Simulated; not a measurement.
# LuN: how the settings move a single-point run

How sensitive is a single-point run of LuN to its settings? A reference run comes first, then six runs with altered input.

Method: reference: DFT, PBEsol, plane waves, PAW.

1 further run of the same task is left out (it didn't finish).

### Step 1. Starting point

Symmetry: Fm-3m, No. 225, cubic system. The conventional cell has a = 4.738 Å, b = 4.738 Å, c = 4.738 Å, α = 90.00°, β = 90.00°, γ = 90.00°. Lu (site symmetry m-3m) has 6 N at 2.37 Å as nearest neighbours. Around N (site symmetry m-3m) lie 6 Lu at 2.37 Å.

Coordinates:

```cif
data_structure
_symmetry_space_group_name_H-M 'Fm-3m'
_symmetry_Int_Tables_number 225
_cell_length_a 4.7378
_cell_length_b 4.7378
_cell_length_c 4.7378
_cell_angle_alpha 90.000
_cell_angle_beta 90.000
_cell_angle_gamma 90.000
_cell_volume 106.35
loop_
_atom_site_label
_atom_site_type_symbol
_atom_site_symmetry_multiplicity
_atom_site_Wyckoff_symbol
_atom_site_fract_x
_atom_site_fract_y
_atom_site_fract_z
_atom_site_occupancy
Lu1 Lu 4 a 0.00000 0.00000 0.00000 1
N1 N 4 b 0.50000 0.00000 0.00000 1
```

### Step 2. Baseline

input.yaml reads:

```yaml
crystal:
  lattice:
    - [0.0, 2.3689074903, 2.3689074903]
    - [2.3689074903, 0.0, 2.3689074903]
    - [2.3689074903, 2.3689074903, 0.0]
  atoms:
    - { symbol: Lu, position: [0.0, 0.0, 0.0] }
    - { symbol: "N", position: [0.5, 0.5, 0.5] }
kpoints:
  mp_grid: { grid: [6, 6, 6] }
hamiltonian:
  xc: pbesol
scf:
  occupations: { method: fermi_dirac, width: 0.02 }
  n_extra_bands: 4
output:
  forces: true
  stress: true
  eigenvalues: true
```

Command:

```sh
$ dft run input.yaml --threads 4 --pin off --max-ram 3686MiB --backend cpu --events-out ev --progress --plain --runs-dir out
```

### Step 3. Changing settings: xc_grid 1

input.yaml: that of step 2 with these lines changed.

```diff
@@ -19 +19,3 @@
   eigenvalues: true
+basis:
+  xc_grid: 1
```

### Step 4. Changed: dr2_threshold 1.0e-12

input.yaml: that of step 2 with these lines changed.

```diff
@@ -15,2 +15,4 @@
   n_extra_bands: 4
+  convergence: { dr2_threshold: 1.0e-12 }
+  max_iter: 95
 output:
```

### Step 5. Changed: occupations.method methfessel_paxton, occupations.width 0.2

input.yaml: that of step 2 with these lines changed.

```diff
@@ -13,3 +13,3 @@
 scf:
-  occupations: { method: fermi_dirac, width: 0.02 }
+  occupations: { method: methfessel_paxton, width: 0.2 }
   n_extra_bands: 4
```

### Step 6. Variant: mp_grid.shift [0.5, 0.5, 0.5]

input.yaml: that of step 2 with these lines changed.

```diff
@@ -9,3 +9,3 @@
 kpoints:
-  mp_grid: { grid: [6, 6, 6] }
+  mp_grid: { grid: [6, 6, 6], shift: [0.5, 0.5, 0.5] }
 hamiltonian:
```

### Step 7. Variant: ecutrho_ratio 8

input.yaml: that of step 2 with these lines changed.

```diff
@@ -15,2 +15,3 @@
   n_extra_bands: 4
+  max_iter: 64
 output:
@@ -19 +20,3 @@
   eigenvalues: true
+basis:
+  ecutrho_ratio: 8
```

### Step 8. Variant: xc r2scan

input.yaml: that of step 2 with these lines changed.

```diff
@@ -11,3 +11,3 @@
 hamiltonian:
-  xc: pbesol
+  xc: r2scan
 scf:
```

Q: Predict the outcome of this session. Wanted: for each run, ending; energy change; pressure; gap; force.

The runs gave:

```
                                                           run     ending        energy change  pressure (GPa)  gap (eV)  force (eV/Å)  cycles    time
                                                     reference  converged                    0            -4.2      0.00          0.00       7  0.53 s
                                                  1: xc_grid 1  converged         0.0 meV/atom            -4.2      0.00          0.00       7  0.54 s
                                      2: dr2_threshold 1.0e-12  converged         0.0 meV/atom            -4.2      0.00          0.00      10  0.58 s
3: occupations.method methfessel_paxton, occupations.width 0.2  converged  +0.1 meV/atom (σ→0)            -4.1      0.00          0.00       7  0.53 s
                              4: mp_grid.shift [0.5, 0.5, 0.5]  converged        -4.4 meV/atom            -4.0      0.68          0.00       7  0.62 s
                                            5: ecutrho_ratio 8  converged         0.0 meV/atom            -4.2      0.00          0.00       7  0.56 s
                                                  6: xc r2scan  converged       not comparable             0.1      0.19          0.00       8  0.84 s
```

Residual by cycle in the longest SCF loop of each run; runs are numbered as in the table. The quantity is the density residual dr2, in eV.

```
cycle  reference    run 1    run 2    run 3    run 4    run 5    run 6
    1     0.0636   0.0636   0.0636   0.0606   0.0584   0.0636   0.0397
    2    0.00134  0.00134  0.00134  0.00272  0.00146  0.00134   0.0162
    3     8.9e-5   8.9e-5   8.9e-5   1.0e-4   6.5e-5   9.2e-5  0.00188
    4     1.4e-5   1.4e-5   1.4e-5   1.3e-5   1.2e-5   1.4e-5   4.7e-4
    5     2.6e-6   2.6e-6   2.6e-6   2.5e-6   2.7e-6   2.5e-6   4.3e-5
    6     1.8e-7   1.8e-7   1.8e-7   1.4e-7   3.5e-7   1.6e-7   1.1e-5
    7     1.7e-9   1.8e-9   2.0e-9  7.6e-10   2.1e-9   2.1e-9   2.7e-7
    8          -        -  1.4e-10        -        -        -   3.0e-8
    9          -        -  2.6e-12        -        -        -        -
   10          -        -  3.9e-14        -        -        -        -
```

What this shows: The pressure spans -4.2 to 0.1 GPa over the reference and the converged variants. The gap spans 0.00 to 0.68 eV over the reference and the converged variants (gaps read on unlike meshes, which can miss the band edges).

Run times: 7 timed runs behind this (inputs of 2 atoms) needed 0.53 to 0.84 s of wall time each (median 0.56 s), on 4 threads of Arm Neoverse V1. Among them: PBEsol single point, 0.53 s. The hosts were shared, so the times are rough. The program was a development build.
